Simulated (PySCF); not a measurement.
# C3H6OSSi: core binding energies at several levels of theory

Aim: compute the core binding energies of C3H6OSSi (`C=C(C=O)S[SiH3]`) at several levels, and see how far they spread and what each costs.

Computed with PySCF 2.14.0, with density-fitted response routines of our own, on a single molecule in the gas phase. Atoms are numbered from 0 throughout.

## Step 1: The starting structure

12 atoms, charge 0, multiplicity 1; geometry from: PBE0-D3(BJ)/def2-SVP.

Bonds of the start (Å): C0–C1 1.35, C1–C2 1.47, C2–O3 1.21, C1–S4 1.76, S4–Si5 2.18, C0–H6 1.09, C0–H7 1.09, C2–H8 1.12, Si5–H9 1.49, Si5–H10 1.49, Si5–H11 1.50.

## Step 2: Core holes by ΔSCF: SCAN, X2C

Job settings and geometry (Å):

```
{"job": {"kind": "xps"}, "charge": 0, "multiplicity": 1}
C     -1.914407    -1.330732    -0.312705
C     -0.821238    -0.565585    -0.133421
C     -1.006362     0.776267     0.447692
O     -0.103902     1.550082     0.661308
S      0.797027    -1.097100    -0.562161
Si     2.161675     0.522544    -0.051772
H     -1.862346    -2.335800    -0.736506
H     -2.897807    -0.945763    -0.027894
H     -2.061879     1.043209     0.690068
H      2.315885     0.793486     1.402451
H      2.031250     1.750309    -0.881081
H      3.401654    -0.189281    -0.504805
```

With the program's defaults for keys left out, this is: delta-SCF UKS SCAN, pcX-2 on the ionised atom, pcseg-1 elsewhere, spin-free X2C.

The run is started by

```console
OMP_NUM_THREADS=1 python probes_run.py task.json out
```

This one command runs all jobs of the session in turn.

The log of the run:

```text
ground state, core basis on atom 0 (C), 153 functions
  cycle   1  E = -882.23081233  |g| = 6.53e-01
  cycle   2  E = -881.76309257  |g| = 1.61e+00
  cycle   3  E = -882.30240758  |g| = 2.64e-01
  cycle   4  E = -882.31668250  |g| = 1.28e-01
  cycle   5  E = -882.32074815  |g| = 5.72e-02
  cycle   6  E = -882.32173890  |g| = 1.63e-02
  cycle   7  E = -882.32181121  |g| = 4.29e-03
  cycle   8  E = -882.32181545  |g| = 1.62e-03
  cycle   9  E = -882.32181508  |g| = 5.04e-04
  cycle  10  E = -882.32181349  |g| = 1.42e-04
  E(ground) = -882.37663863 Eh
hole in C 1s of atom 0
  cycle   1  E = -871.03731814  |g| = 1.51e+00
  cycle   2  E = -869.35152895  |g| = 2.25e+00
  cycle   3  E = -871.36605162  |g| = 6.82e-01
  cycle   4  E = -871.37024629  |g| = 7.44e-01
  cycle   5  E = -871.63261261  |g| = 1.45e-01
  cycle   6  E = -871.63719286  |g| = 1.09e-01
  cycle   7  E = -871.64319099  |g| = 3.22e-02
  cycle   8  E = -871.64381480  |g| = 6.77e-03
  cycle   9  E = -871.64385915  |g| = 2.82e-03
  cycle  10  E = -871.64387279  |g| = 1.89e-03
  cycle  11  E = -871.64387622  |g| = 1.22e-03
  cycle  12  E = -871.64387740  |g| = 4.78e-04
  E(ion) = -871.69803981 Eh   <S^2> = 0.7941   hole on atom = 1.000   binding energy = 290.579 eV
ground state, core basis on atom 1 (C), 153 functions
  cycle   1  E = -882.32308700  |g| = 6.14e-02
  cycle   2  E = -882.32233186  |g| = 5.71e-02
  cycle   3  E = -882.32242662  |g| = 5.39e-02
  cycle   4  E = -882.32323496  |g| = 1.53e-02
  cycle   5  E = -882.32328131  |g| = 4.20e-03
  cycle   6  E = -882.32328625  |g| = 4.21e-04
  E(ground) = -882.37853388 Eh
hole in C 1s of atom 1
  cycle   1  E = -871.00747988  |g| = 1.52e+00
  cycle   2  E = -867.33791418  |g| = 2.92e+00
  cycle   3  E = -871.15094583  |g| = 8.24e-01
  cycle   4  E = -871.19367383  |g| = 8.95e-01
  cycle   5  E = -871.57050639  |g| = 2.11e-01
  cycle   6  E = -871.59022064  |g| = 1.09e-01
  cycle   7  E = -871.59541573  |g| = 7.27e-02
  cycle   8  E = -871.59916985  |g| = 2.19e-02
  cycle   9  E = -871.59957680  |g| = 1.02e-02
  cycle  10  E = -871.59982116  |g| = 9.43e-03
  cycle  11  E = -871.60019180  |g| = 8.33e-03
  cycle  12  E = -871.60031468  |g| = 2.58e-03
  cycle  13  E = -871.60033084  |g| = 1.05e-03
  cycle  14  E = -871.60033163  |g| = 6.79e-04
  cycle  15  E = -871.60033438  |g| = 2.00e-04
  E(ion) = -871.65528146 Eh   <S^2> = 0.9064   hole on atom = 1.000   binding energy = 291.795 eV
ground state, core basis on atom 2 (C), 153 functions
  cycle   1  E = -882.32447279  |g| = 5.82e-02
  cycle   2  E = -882.32426924  |g| = 3.23e-02
  cycle   3  E = -882.32390251  |g| = 4.73e-02
  cycle   4  E = -882.32452405  |g| = 1.03e-02
  cycle   5  E = -882.32455033  |g| = 2.26e-03
  cycle   6  E = -882.32455284  |g| = 7.01e-04
  cycle   7  E = -882.32455334  |g| = 1.54e-04
  E(ground) = -882.37950330 Eh
hole in C 1s of atom 2
  cycle   1  E = -870.96067137  |g| = 1.50e+00
  cycle   2  E = -868.77818549  |g| = 2.45e+00
  cycle   3  E = -871.10858281  |g| = 8.30e-01
  cycle   4  E = -870.84248074  |g| = 1.02e+00
  cycle   5  E = -871.45244472  |g| = 3.60e-01
  cycle   6  E = -871.50702521  |g| = 2.17e-01
  cycle   7  E = -871.44568488  |g| = 3.41e-01
  cycle   8  E = -871.52484102  |g| = 1.41e-01
  cycle   9  E = -871.53314360  |g| = 9.34e-02
  cycle  10  E = -871.53578895  |g| = 8.04e-02
  cycle  11  E = -871.53896216  |g| = 5.46e-02
  cycle  12  E = -871.54036119  |g| = 3.65e-02
  cycle  13  E = -871.54115170  |g| = 1.71e-02
  cycle  14  E = -871.54137495  |g| = 4.48e-03
  cycle  15  E = -871.54139649  |g| = 1.59e-03
  cycle  16  E = -871.54140117  |g| = 1.12e-03
  cycle  17  E = -871.54140428  |g| = 9.55e-04
  cycle  18  E = -871.54140217  |g| = 5.42e-04
  cycle  19  E = -871.54140403  |g| = 1.81e-04
  E(ion) = -871.59535912 Eh   <S^2> = 1.3399   hole on atom = 1.000   binding energy = 293.452 eV
ground state, core basis on atom 3 (O), 153 functions
  cycle   1  E = -882.34777959  |g| = 9.84e-02
  cycle   2  E = -882.34576793  |g| = 1.05e-01
  cycle   3  E = -882.34624883  |g| = 9.21e-02
  cycle   4  E = -882.34804724  |g| = 1.25e-02
  cycle   5  E = -882.34808994  |g| = 3.37e-03
  cycle   6  E = -882.34809160  |g| = 6.43e-04
  cycle   7  E = -882.34809472  |g| = 2.41e-04
  E(ground) = -882.40090862 Eh
hole in O 1s of atom 3
  cycle   1  E = -861.71350647  |g| = 2.23e+00
  cycle   2  E = -860.48765616  |g| = 2.43e+00
  cycle   3  E = -862.13355787  |g| = 8.21e-01
  cycle   4  E = -861.91165881  |g| = 9.38e-01
  cycle   5  E = -862.52963225  |g| = 2.20e-01
  cycle   6  E = -862.48346817  |g| = 3.28e-01
  cycle   7  E = -862.54774991  |g| = 1.52e-01
  cycle   8  E = -862.56481385  |g| = 3.29e-02
  cycle   9  E = -862.56600705  |g| = 1.84e-02
  cycle  10  E = -862.56658610  |g| = 1.79e-02
  cycle  11  E = -862.56659553  |g| = 1.80e-02
  cycle  12  E = -862.56552060  |g| = 2.22e-02
  cycle  13  E = -862.56343035  |g| = 4.41e-02
  cycle  14  E = -862.56449657  |g| = 2.02e-02
  cycle  15  E = -862.56421007  |g| = 2.87e-02
  cycle  16  E = -862.56463636  |g| = 1.52e-02
  cycle  17  E = -862.56479044  |g| = 4.80e-03
  cycle  18  E = -862.56480856  |g| = 9.97e-04
  cycle  19  E = -862.56479823  |g| = 3.50e-03
  cycle  20  E = -862.56480519  |g| = 1.04e-03
  cycle  21  E = -862.56480618  |g| = 8.15e-04
  cycle  22  E = -862.56480799  |g| = 4.44e-04
  E(ion) = -862.61873347 Eh   <S^2> = 0.7911   hole on atom = 1.000   binding energy = 538.300 eV
ground state, core basis on atom 4 (S), 164 functions
  cycle   1  E = -882.46745261  |g| = 4.10e-01
  cycle   2  E = -882.46141767  |g| = 1.85e-01
  cycle   3  E = -882.43503827  |g| = 3.94e-01
  cycle   4  E = -882.46839845  |g| = 2.86e-02
  cycle   5  E = -882.46860225  |g| = 1.31e-02
  cycle   6  E = -882.46864430  |g| = 4.47e-03
  cycle   7  E = -882.46865085  |g| = 1.07e-03
  cycle   8  E = -882.46865097  |g| = 5.31e-04
  cycle   9  E = -882.46865141  |g| = 1.25e-04
  E(ground) = -882.50949965 Eh
hole in S 1s of atom 4
  cycle   1  E = -790.22108940  |g| = 5.08e+00
  cycle   2  E = -789.25919606  |g| = 2.63e+00
  cycle   3  E = -786.58327146  |g| = 2.47e+00
  cycle   4  E = -791.38285714  |g| = 3.39e-01
  cycle   5  E = -791.36170272  |g| = 4.45e-01
  cycle   6  E = -791.44118266  |g| = 1.44e-01
  cycle   7  E = -791.44773045  |g| = 6.17e-02
  cycle   8  E = -791.44900659  |g| = 3.51e-02
  cycle   9  E = -791.44969570  |g| = 3.41e-03
  cycle  10  E = -791.44970199  |g| = 1.02e-03
  cycle  11  E = -791.44970152  |g| = 3.34e-04
  E(ion) = -791.48209076 Eh   <S^2> = 0.7515   hole on atom = 1.000   binding energy = 2476.982 eV
hole in S 2p of atom 4
  cycle   1  E = -875.77394274  |g| = 1.53e+00
  cycle   2  E = -874.69903444  |g| = 1.83e+00
  cycle   3  E = -875.83834881  |g| = 8.66e-01
  cycle   4  E = -876.15912632  |g| = 3.87e-01
  cycle   5  E = -876.18855675  |g| = 2.77e-01
  cycle   6  E = -876.22493383  |g| = 7.10e-02
  cycle   7  E = -876.22724867  |g| = 3.18e-02
  cycle   8  E = -876.22774448  |g| = 8.33e-03
  cycle   9  E = -876.22777478  |g| = 3.34e-03
  cycle  10  E = -876.22778185  |g| = 1.57e-03
  cycle  11  E = -876.22778129  |g| = 5.12e-04
  cycle  12  E = -876.22778194  |g| = 3.30e-04
  E(ion) = -876.27468645 Eh   <S^2> = 0.7541   hole on atom = 1.001   binding energy = 169.658 eV
  2p3/2 = 169.099 eV   2p1/2 = 170.340 eV
ground state, core basis on atom 5 (Si), 164 functions
  cycle   1  E = -882.41361017  |g| = 2.88e-01
  cycle   2  E = -882.41344800  |g| = 4.76e-02
  cycle   3  E = -882.41280844  |g| = 5.99e-02
  cycle   4  E = -882.41383423  |g| = 1.40e-02
  cycle   5  E = -882.41387011  |g| = 8.32e-03
  cycle   6  E = -882.41389154  |g| = 6.93e-04
  cycle   7  E = -882.41389003  |g| = 2.22e-04
  E(ground) = -882.42787163 Eh
hole in Si 1s of atom 5
  cycle   1  E = -813.46987307  |g| = 4.35e+00
  cycle   2  E = -813.08859260  |g| = 2.32e+00
  cycle   3  E = -813.29364917  |g| = 1.28e+00
  cycle   4  E = -814.32394956  |g| = 5.76e-01
  cycle   5  E = -814.35355125  |g| = 6.13e-01
  cycle   6  E = -814.52430064  |g| = 1.66e-01
  cycle   7  E = -814.53509822  |g| = 6.74e-02
  cycle   8  E = -814.53722133  |g| = 2.73e-02
  cycle   9  E = -814.53755438  |g| = 1.42e-02
  cycle  10  E = -814.53766313  |g| = 2.19e-03
  cycle  11  E = -814.53766487  |g| = 8.01e-04
  cycle  12  E = -814.53766654  |g| = 4.72e-04
  E(ion) = -814.56034046 Eh   <S^2> = 0.7528   hole on atom = 1.000   binding energy = 1846.770 eV
hole in Si 2p of atom 5
  cycle   1  E = -878.12974861  |g| = 1.23e+00
  cycle   2  E = -877.66924765  |g| = 1.32e+00
  cycle   3  E = -878.31749015  |g| = 4.47e-01
  cycle   4  E = -878.43014659  |g| = 2.44e-01
  cycle   5  E = -878.44841030  |g| = 1.81e-01
  cycle   6  E = -878.46333465  |g| = 3.41e-02
  cycle   7  E = -878.46385901  |g| = 1.22e-02
  cycle   8  E = -878.46392069  |g| = 6.15e-03
  cycle   9  E = -878.46393754  |g| = 2.97e-03
  cycle  10  E = -878.46394156  |g| = 4.02e-04
  E(ion) = -878.48958304 Eh   <S^2> = 0.7524   hole on atom = 1.003   binding energy = 107.166 eV
  2p3/2 = 106.913 eV   2p1/2 = 107.539 eV
```

It took 56 s on 1 thread of Arm Neoverse V2, shared host; peak memory 0.55 GiB.

Binding energies by hole, beside the orbital energy of the ground state; the difference holds orbital relaxation and, for a density functional, its self-interaction error:

```csv
hole,stands for,environment,ΔSCF (eV; 2p as the shell's mean),−ε (eV),⟨S²⟩
C1s on C0,C0,β carbon of a C=C–C=O unit,290.58,274.7,0.794
C1s on C1,C1,α carbon of a C=C–C=O unit,291.79 (doubtful),275.6,0.906
C1s on C2,C2,aldehyde carbonyl carbon,293.45 (doubtful),276.9,1.340
O1s on O3,O3,aldehyde oxygen,538.30,517.5,0.791
S1s on S4,S4,"sulfur bonded to C, Si",2476.98,2415.2,0.751
S2p on S4,S4,"sulfur bonded to C, Si",169.51,158.3,0.754
Si1s on Si5,Si5,"silicon bonded to S, 3 H",1846.77,1793.9,0.753
Si2p on Si5,Si5,"silicon bonded to S, 3 H",107.12,96.6,0.752
```

Doubtful: the ion did not converge, its hole moved, or its ⟨S²⟩ is well above 0.75.

With the spin-orbit splitting: S4 2p3/2 169.10, 2p1/2 170.34 eV; Si5 2p3/2 106.91, 2p1/2 107.54 eV. The table gives each 2p level as the mean over the whole 2p shell (two parts 2p3/2, one part 2p1/2), which differs a little from the single hole in the log.

## Step 3: X-ray photoelectron lines: B3LYP, X2C

Same as in step 2 but for these lines:

```diff
@@ -1,2 +1,2 @@
-{"job": {"kind": "xps"}, "charge": 0, "multiplicity": 1}
+{"job": {"kind": "xps", "xc": "B3LYP"}, "charge": 0, "multiplicity": 1}
 C     -1.914407    -1.330732    -0.312705
```

Method: delta-SCF UKS B3LYP, pcX-2 on the ionised atom, pcseg-1 elsewhere, spin-free X2C.

The log of the run:

```text
ground state, core basis on atom 0 (C), 153 functions
  cycle   1  E = -882.33182693  |g| = 7.18e-01
  cycle   2  E = -881.89269636  |g| = 1.64e+00
  cycle   3  E = -882.43237659  |g| = 1.67e-01
  cycle   4  E = -882.43763012  |g| = 9.72e-02
  cycle   5  E = -882.44004749  |g| = 3.13e-02
  cycle   6  E = -882.44032166  |g| = 7.59e-03
  cycle   7  E = -882.44033748  |g| = 1.94e-03
  cycle   8  E = -882.44033847  |g| = 6.68e-04
  cycle   9  E = -882.44033860  |g| = 1.83e-04
  E(ground) = -882.44009208 Eh
hole in C 1s of atom 0
  cycle   1  E = -871.15948949  |g| = 1.52e+00
  cycle   2  E = -869.99049574  |g| = 2.06e+00
  cycle   3  E = -871.58665000  |g| = 5.40e-01
  cycle   4  E = -871.61953380  |g| = 5.24e-01
  cycle   5  E = -871.75284232  |g| = 9.50e-02
  cycle   6  E = -871.75546602  |g| = 5.57e-02
  cycle   7  E = -871.75692266  |g| = 1.27e-02
  cycle   8  E = -871.75701573  |g| = 3.24e-03
  cycle   9  E = -871.75702989  |g| = 1.54e-03
  cycle  10  E = -871.75703524  |g| = 1.01e-03
  cycle  11  E = -871.75703796  |g| = 3.10e-04
  E(ion) = -871.75681389 Eh   <S^2> = 0.7763   hole on atom = 1.000   binding energy = 290.707 eV
ground state, core basis on atom 1 (C), 153 functions
  cycle   1  E = -882.44107107  |g| = 4.41e-02
  cycle   2  E = -882.44086414  |g| = 3.46e-02
  cycle   3  E = -882.44100672  |g| = 2.50e-02
  cycle   4  E = -882.44115945  |g| = 4.05e-03
  cycle   5  E = -882.44116313  |g| = 2.61e-04
  E(ground) = -882.44105319 Eh
hole in C 1s of atom 1
  cycle   1  E = -871.13384911  |g| = 1.53e+00
  cycle   2  E = -869.13416278  |g| = 2.52e+00
  cycle   3  E = -871.51808589  |g| = 5.98e-01
  cycle   4  E = -871.48823352  |g| = 6.99e-01
  cycle   5  E = -871.70927665  |g| = 1.05e-01
  cycle   6  E = -871.71458663  |g| = 3.84e-02
  cycle   7  E = -871.71535594  |g| = 2.17e-02
  cycle   8  E = -871.71564670  |g| = 5.31e-03
  cycle   9  E = -871.71570050  |g| = 2.96e-03
  cycle  10  E = -871.71574961  |g| = 2.15e-03
  cycle  11  E = -871.71578964  |g| = 1.17e-03
  cycle  12  E = -871.71579262  |g| = 3.63e-04
  E(ion) = -871.71570945 Eh   <S^2> = 0.7887   hole on atom = 1.000   binding energy = 291.851 eV
ground state, core basis on atom 2 (C), 153 functions
  cycle   1  E = -882.44280945  |g| = 4.81e-02
  cycle   2  E = -882.44264318  |g| = 3.94e-02
  cycle   3  E = -882.44282685  |g| = 2.57e-02
  cycle   4  E = -882.44292838  |g| = 9.85e-03
  cycle   5  E = -882.44295091  |g| = 1.09e-03
  cycle   6  E = -882.44295185  |g| = 2.46e-04
  E(ground) = -882.44273815 Eh
hole in C 1s of atom 2
  cycle   1  E = -871.08306652  |g| = 1.51e+00
  cycle   2  E = -869.17843918  |g| = 2.34e+00
  cycle   3  E = -871.31085021  |g| = 7.40e-01
  cycle   4  E = -871.15472921  |g| = 9.01e-01
  cycle   5  E = -871.59907624  |g| = 2.79e-01
  cycle   6  E = -871.63373682  |g| = 1.31e-01
  cycle   7  E = -871.64422501  |g| = 2.46e-02
  cycle   8  E = -871.64496562  |g| = 2.48e-02
  cycle   9  E = -871.64561919  |g| = 2.51e-02
  cycle  10  E = -871.64563047  |g| = 2.52e-02
  cycle  11  E = -871.64389778  |g| = 2.65e-02
  cycle  12  E = -871.64274187  |g| = 3.04e-02
  cycle  13  E = -871.64344040  |g| = 7.77e-03
  cycle  14  E = -871.64332635  |g| = 1.03e-02
  cycle  15  E = -871.64327771  |g| = 4.95e-03
  cycle  16  E = -871.64327313  |g| = 1.34e-03
  cycle  17  E = -871.64327005  |g| = 3.03e-04
  E(ion) = -871.64306136 Eh   <S^2> = 0.7853   hole on atom = 1.000   binding energy = 293.874 eV
ground state, core basis on atom 3 (O), 153 functions
  cycle   1  E = -882.46539790  |g| = 7.36e-02
  cycle   2  E = -882.46425768  |g| = 8.74e-02
  cycle   3  E = -882.46528124  |g| = 4.43e-02
  cycle   4  E = -882.46564313  |g| = 5.04e-03
  cycle   5  E = -882.46565209  |g| = 8.49e-04
  cycle   6  E = -882.46565005  |g| = 2.85e-04
  E(ground) = -882.46551821 Eh
hole in O 1s of atom 3
  cycle   1  E = -861.84482058  |g| = 2.24e+00
  cycle   2  E = -860.78974416  |g| = 2.40e+00
  cycle   3  E = -862.37329003  |g| = 7.13e-01
  cycle   4  E = -862.25573932  |g| = 8.00e-01
  cycle   5  E = -862.67530094  |g| = 1.50e-01
  cycle   6  E = -862.68546359  |g| = 9.35e-02
  cycle   7  E = -862.69028927  |g| = 2.57e-02
  cycle   8  E = -862.69075240  |g| = 9.68e-03
  cycle   9  E = -862.69088231  |g| = 3.52e-03
  cycle  10  E = -862.69096027  |g| = 3.50e-03
[... 30 cycles left out ...]
  cycle  41  E = -862.69019334  |g| = 3.20e-03
  cycle  42  E = -862.68986840  |g| = 7.12e-03
  cycle  43  E = -862.68990285  |g| = 6.74e-03
  cycle  44  E = -862.69004076  |g| = 4.59e-03
  cycle  45  E = -862.69002470  |g| = 5.13e-03
  cycle  46  E = -862.68999561  |g| = 5.42e-03
  cycle  47  E = -862.68999783  |g| = 5.40e-03
  cycle  48  E = -862.69000394  |g| = 5.33e-03
  cycle  49  E = -862.69000240  |g| = 5.34e-03
  cycle  50  E = -862.69002263  |g| = 4.68e-03
hole again with damping 0.5
  cycle   1  E = -861.84482058  |g| = 2.24e+00
  cycle   2  E = -860.78974416  |g| = 2.40e+00
  cycle   3  E = -862.31290992  |g| = 8.01e-01
  cycle   4  E = -862.50589275  |g| = 5.37e-01
  cycle   5  E = -862.55730920  |g| = 4.64e-01
  cycle   6  E = -861.67053639  |g| = 1.25e+00
  cycle   7  E = -862.66609324  |g| = 1.99e-01
  cycle   8  E = -862.68820175  |g| = 6.25e-02
  cycle   9  E = -862.69062820  |g| = 1.49e-02
  cycle  10  E = -862.69080302  |g| = 6.20e-03
[... 60 cycles left out ...]
  cycle  71  E = -862.69022117  |g| = 2.57e-03
  cycle  72  E = -862.69020877  |g| = 2.71e-03
  cycle  73  E = -862.69012785  |g| = 3.74e-03
  cycle  74  E = -862.69017372  |g| = 3.08e-03
  cycle  75  E = -862.69013443  |g| = 3.76e-03
  cycle  76  E = -862.69016139  |g| = 3.28e-03
  cycle  77  E = -862.69020065  |g| = 2.77e-03
  cycle  78  E = -862.69016389  |g| = 3.29e-03
  cycle  79  E = -862.69016521  |g| = 3.24e-03
  cycle  80  E = -862.69033223  |g| = 4.09e-03
hole again, all orbitals by overlap
  cycle   1  E = -861.84482058  |g| = 2.24e+00
  cycle   2  E = -861.08777597  |g| = 2.32e+00
  cycle   3  E = -862.51616138  |g| = 5.60e-01
  cycle   4  E = -862.64935415  |g| = 2.72e-01
  cycle   5  E = -862.65541812  |g| = 2.38e-01
  cycle   6  E = -862.38386428  |g| = 7.00e-01
  cycle   7  E = -862.68669181  |g| = 8.16e-02
  cycle   8  E = -862.69059770  |g| = 1.58e-02
  cycle   9  E = -862.69082005  |g| = 7.00e-03
  cycle  10  E = -862.69089899  |g| = 4.69e-03
[... 60 cycles left out ...]
  cycle  71  E = -862.69030542  |g| = 4.41e-03
  cycle  72  E = -862.69032069  |g| = 4.49e-03
  cycle  73  E = -862.69031083  |g| = 4.37e-03
  cycle  74  E = -862.69030654  |g| = 4.33e-03
  cycle  75  E = -862.69030077  |g| = 4.37e-03
  cycle  76  E = -862.69031315  |g| = 5.02e-03
  cycle  77  E = -862.69035343  |g| = 6.84e-03
  cycle  78  E = -862.69038337  |g| = 6.70e-03
  cycle  79  E = -862.69014103  |g| = 4.62e-03
  cycle  80  E = -862.69015966  |g| = 4.28e-03
  E(ion) = -862.68998234 Eh   <S^2> = 0.7961   hole on atom = 1.000   binding energy = 538.120 eV
ground state, core basis on atom 4 (S), 164 functions
  cycle   1  E = -882.57435941  |g| = 2.25e-01
  cycle   2  E = -882.57352806  |g| = 8.60e-02
  cycle   3  E = -882.57130754  |g| = 1.34e-01
  cycle   4  E = -882.57478377  |g| = 1.41e-02
  cycle   5  E = -882.57481352  |g| = 5.75e-03
  cycle   6  E = -882.57482343  |g| = 1.10e-03
  cycle   7  E = -882.57482405  |g| = 2.01e-04
  E(ground) = -882.57471700 Eh
hole in S 1s of atom 4
  cycle   1  E = -790.41066425  |g| = 5.14e+00
  cycle   2  E = -790.38493897  |g| = 2.35e+00
  cycle   3  E = -789.22083402  |g| = 1.75e+00
  cycle   4  E = -791.41071323  |g| = 6.03e-01
  cycle   5  E = -791.58846857  |g| = 2.96e-01
  cycle   6  E = -791.60659702  |g| = 2.18e-01
  cycle   7  E = -791.62471499  |g| = 5.55e-02
  cycle   8  E = -791.62626588  |g| = 7.57e-03
  cycle   9  E = -791.62629205  |g| = 3.47e-03
  cycle  10  E = -791.62629666  |g| = 1.46e-03
  cycle  11  E = -791.62629871  |g| = 3.28e-04
  E(ion) = -791.62612969 Eh   <S^2> = 0.7515   hole on atom = 1.000   binding energy = 2474.837 eV
hole in S 2p of atom 4
  cycle   1  E = -875.91040803  |g| = 1.52e+00
  cycle   2  E = -875.63026993  |g| = 1.40e+00
  cycle   3  E = -876.26706120  |g| = 3.90e-01
  cycle   4  E = -876.33157755  |g| = 2.13e-01
  cycle   5  E = -876.34590960  |g| = 1.02e-01
  cycle   6  E = -876.35022008  |g| = 2.69e-02
  cycle   7  E = -876.35054397  |g| = 8.43e-03
  cycle   8  E = -876.35058123  |g| = 1.53e-03
  cycle   9  E = -876.35058212  |g| = 5.27e-04
  cycle  10  E = -876.35058130  |g| = 1.98e-04
  E(ion) = -876.35038890 Eh   <S^2> = 0.7527   hole on atom = 1.001   binding energy = 169.373 eV
  2p3/2 = 168.862 eV   2p1/2 = 170.088 eV
ground state, core basis on atom 5 (Si), 164 functions
  cycle   1  E = -882.50510406  |g| = 1.65e-01
  cycle   2  E = -882.50517951  |g| = 3.78e-02
  cycle   3  E = -882.50517642  |g| = 2.68e-02
  cycle   4  E = -882.50529857  |g| = 1.12e-02
  cycle   5  E = -882.50533063  |g| = 2.04e-03
  cycle   6  E = -882.50533245  |g| = 4.27e-04
  E(ground) = -882.50532786 Eh
hole in Si 1s of atom 5
  cycle   1  E = -813.60055859  |g| = 4.39e+00
  cycle   2  E = -813.63339047  |g| = 2.15e+00
  cycle   3  E = -814.21398195  |g| = 8.47e-01
  cycle   4  E = -814.56723424  |g| = 4.52e-01
  cycle   5  E = -814.65626201  |g| = 2.63e-01
  cycle   6  E = -814.68538122  |g| = 5.59e-02
  cycle   7  E = -814.68650942  |g| = 2.11e-02
  cycle   8  E = -814.68673102  |g| = 5.50e-03
  cycle   9  E = -814.68674499  |g| = 2.39e-03
  cycle  10  E = -814.68674839  |g| = 3.68e-04
  E(ion) = -814.68672828 Eh   <S^2> = 0.7520   hole on atom = 1.000   binding energy = 1845.438 eV
hole in Si 2p of atom 5
  cycle   1  E = -878.23042574  |g| = 1.23e+00
  cycle   2  E = -878.03615441  |g| = 1.15e+00
  cycle   3  E = -878.49682295  |g| = 3.21e-01
  cycle   4  E = -878.55515963  |g| = 1.56e-01
  cycle   5  E = -878.56364579  |g| = 9.67e-02
  cycle   6  E = -878.56753856  |g| = 1.59e-02
  cycle   7  E = -878.56766419  |g| = 3.72e-03
  cycle   8  E = -878.56767025  |g| = 1.50e-03
  cycle   9  E = -878.56767124  |g| = 8.66e-04
  cycle  10  E = -878.56767103  |g| = 1.72e-04
  E(ion) = -878.56766152 Eh   <S^2> = 0.7532   hole on atom = 1.002   binding energy = 107.149 eV
  2p3/2 = 106.893 eV   2p1/2 = 107.514 eV
```

It took 2.5 min on 1 thread of Arm Neoverse V2, shared host; peak memory 0.7 GiB.

Diagnosis: The run did not converge. Numbers from the part that failed are no properties of the molecule.

[end of part 1 of 4]
